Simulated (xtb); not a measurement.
# GFN0-xTB run of B2NH3F (SMILES [BH]NBF)

What is the electronic atomisation energy of B2NH3F at GFN0-xTB? 

The calculation is run with xtb 6.7.1.

12 further runs of the same task are left out: 12 set aside as unsound or not needed.

**1. The molecule**

B2NH3F has 7 atoms, charge 0, and is taken as a doublet. As SMILES, `[BH]NBF`. Geometry: relaxed at GFN2-xTB. This is one conformer, not always the lowest.

Bond lengths: B1–N2 1.407 Å, N2–B3 1.415 Å, B3–F4 1.322 Å, B1–H5 1.165 Å, N2–H6 1.012 Å, B3–H7 1.174 Å. Angles: B1–N2–B3 127.8°, N2–B3–F4 119.6°, B1–N2–H6 117.9°, B3–N2–H6 114.3°, N2–B1–H5 122.0°, N2–B3–H7 123.0°, F4–B3–H7 117.5°.

**2. Energy and gradient at GFN0-xTB**

coord reads:

```
$coord angs
    -1.1377800     1.0940300    -0.1969300  B
    -0.0085600     0.5117600     0.4078800  N
     0.6421200    -0.6929800     0.0499700  B
     0.1846000    -1.4046300    -0.9660000  F
    -1.6710700     0.6046700    -1.1102100  H
     0.4065100     0.9905000     1.1973000  H
     1.5841900    -1.1033500     0.6180000  H
$end
```

Run with:

```bash
$ xtb coord --json -u 1 --grad --gfn0 > run.log
```

What it wrote:

```text
* xtb version 6.7.1
[...]
          :  # basis functions                  22          :
[...]
          :  # electrons                        21          :
[...]
 Zeroth order Hamiltonian       ...        0 min,  0.000 sec ( 12.987%)
[...]
         ::                     SUMMARY                     ::
         :::::::::::::::::::::::::::::::::::::::::::::::::::::
         :: total energy             -11.177006877459 Eh    ::
         :: gradient norm              0.039519417969 Eh/a0 ::
         :: HOMO-LUMO gap              1.601631479186 eV    ::
         ::.................................................::
         :: H0 energy                -11.205282419652 Eh    ::
         :: repulsion energy           0.120233281038 Eh    ::
         :: electrostat energy        -0.061605537597 Eh    ::
         :: -> Gsolv                   0.000000000000 Eh    ::
         ::    -> Gsasa                0.000000000000 Eh    ::
         ::    -> Gshift               0.000000000000 Eh    ::
         :: dispersion energy         -0.001182457222 Eh    ::
         :: short-range corr.         -0.029169744026 Eh    ::
         :: add. restraining           0.000000000000 Eh    ::
         :: total charge              -0.000000000000 e     ::
         :::::::::::::::::::::::::::::::::::::::::::::::::::::
[...]
        11        1.0000           -0.3099573              -8.4344 (HOMO)
        12                         -0.2510984              -6.8327 (LUMO)
[...]
          | TOTAL ENERGY              -11.177006877459 Eh   |
          | GRADIENT NORM               0.039519417969 Eh/α |
          | HOMO-LUMO GAP               1.601631479186 eV   |
           -------------------------------------------------
[...]
```

Standard error:

```text
normal termination of xtb
```

Wall time 0.04 s (1 thread of Intel Xeon Platinum 8488C (Sapphire Rapids), shared host).

**3. The B atom: a single-point energy at GFN0-xTB**

.CHRG reads:

```
0
```

.UHF reads:

```
1
```

input.xyz reads:

```xyz
1

B      0.00000000     0.00000000     0.00000000
```

Run the same way, it converges to -1.11287 Eh (log not shown).

**4. The F atom: the energy at GFN0-xTB**

xtb.inp reads:

```
$chrg 0
$spin 1
$end
```

coord reads:

```
$coord
      0.000000000000      0.000000000000      0.000000000000  f
$end
```

Run with:

```bash
$ xtb coord --gfn 0 --scc --input xtb.inp > run.log
```

What it wrote:

```text
* xtb version 6.7.1
[...]
          :  # basis functions                   4          :
[...]
          :  # electrons                         7          :
[...]
 Zeroth order Hamiltonian       ...        0 min,  0.000 sec ( 17.952%)
[...]
         ::                     SUMMARY                     ::
         :::::::::::::::::::::::::::::::::::::::::::::::::::::
         :: total energy              -3.780996724521 Eh    ::
         :: gradient norm              0.000000000000 Eh/a0 ::
         :: HOMO-LUMO gap              0.000000000000 eV    ::
         ::.................................................::
         :: H0 energy                 -3.780996724521 Eh    ::
         :: repulsion energy           0.000000000000 Eh    ::
         :: electrostat energy         0.000000000000 Eh    ::
         :: -> Gsolv                   0.000000000000 Eh    ::
         ::    -> Gsasa                0.000000000000 Eh    ::
         ::    -> Gshift               0.000000000000 Eh    ::
         :: dispersion energy          0.000000000000 Eh    ::
         :: short-range corr.          0.000000000000 Eh    ::
         :: add. restraining           0.000000000000 Eh    ::
         :: total charge               0.000000000000 e     ::
         :::::::::::::::::::::::::::::::::::::::::::::::::::::
[...]
         4        1.6667           -0.4445449             -12.0967 (HOMO)
      -------------------------------------------------------------
[...]
          | TOTAL ENERGY               -3.780996724521 Eh   |
          | GRADIENT NORM               0.000000000000 Eh/α |
          | HOMO-LUMO GAP              12.096682900000 eV   |
           -------------------------------------------------
[...]
```

Standard error:

```text
normal termination of xtb
```

Run time: 0.039 s. Hardware: 1 thread of Intel Xeon Platinum 8488C (Sapphire Rapids), shared host.

**5. The H atom: the energy at GFN0-xTB**

input.inp reads:

```
$chrg 0
$spin 1
$end
```

input.xyz reads:

```xyz
1

H      0.00000     0.00000     0.00000
```

Run the same way, it converges to -0.43814 Eh (log not shown).

**6. The N atom: a single-point energy at GFN0-xTB**

struc.xyz reads:

```xyz
1

N      0.00000000     0.00000000     0.00000000
```

Run the same way, it converges to -2.65700 Eh (log not shown).

**7. What came out**

Level: GFN0-xTB.

| quantity | value |
| --- | --- |
| molecule: total energy | -11.17701 Eh |
| molecule: dipole moment | 2.88 D |
| molecule: HOMO energy (partly filled) | -8.43 eV |
| molecule: LUMO energy | -6.83 eV |
| molecule: dispersion energy | -3.10 kJ/mol |
| molecule: largest force on an atom | 1.250 eV/Å |
| molecule: mean polarisability (D4 model) | 42.0 bohr³ |
| B atom: total energy | -1.11287 Eh |
| B atom: dipole moment | 0.00 D |
| B atom: HOMO energy (partly filled) | -7.18 eV |
| B atom: LUMO energy | -7.18 eV |
| B atom: mean polarisability (D4 model) | 22.1 bohr³ |
| F atom: total energy | -3.78100 Eh |
| F atom: dipole moment | 0.00 D |
| F atom: HOMO energy (partly filled) | -12.10 eV |
| F atom: mean polarisability (D4 model) | 3.6 bohr³ |
| H atom: total energy | -0.43814 Eh |
| H atom: dipole moment | 0.00 D |
| H atom: HOMO energy (partly filled) | -11.92 eV |
| H atom: mean polarisability (D4 model) | 5.0 bohr³ |
| N atom: total energy | -2.65700 Eh |
| N atom: dipole moment | 0.00 D |
| N atom: HOMO energy (partly filled) | -11.54 eV |
| N atom: mean polarisability (D4 model) | 7.5 bohr³ |
| electronic atomisation energy | 32.622 eV |

What this shows: The method runs without spin polarisation, so open shells lack the exchange term that lowers high spin: such energies come out too high. The largest force (molecule) is 1.25 eV/Å: the shape isn't a stationary point for this species at this level. Taking the molecule apart into free atoms costs 32.62 eV (3148 kJ/mol), before zero-point energy and without spin-orbit coupling. Tight-binding and semi-empirical models aren't fitted to free atoms, so this value can be far from the true one.
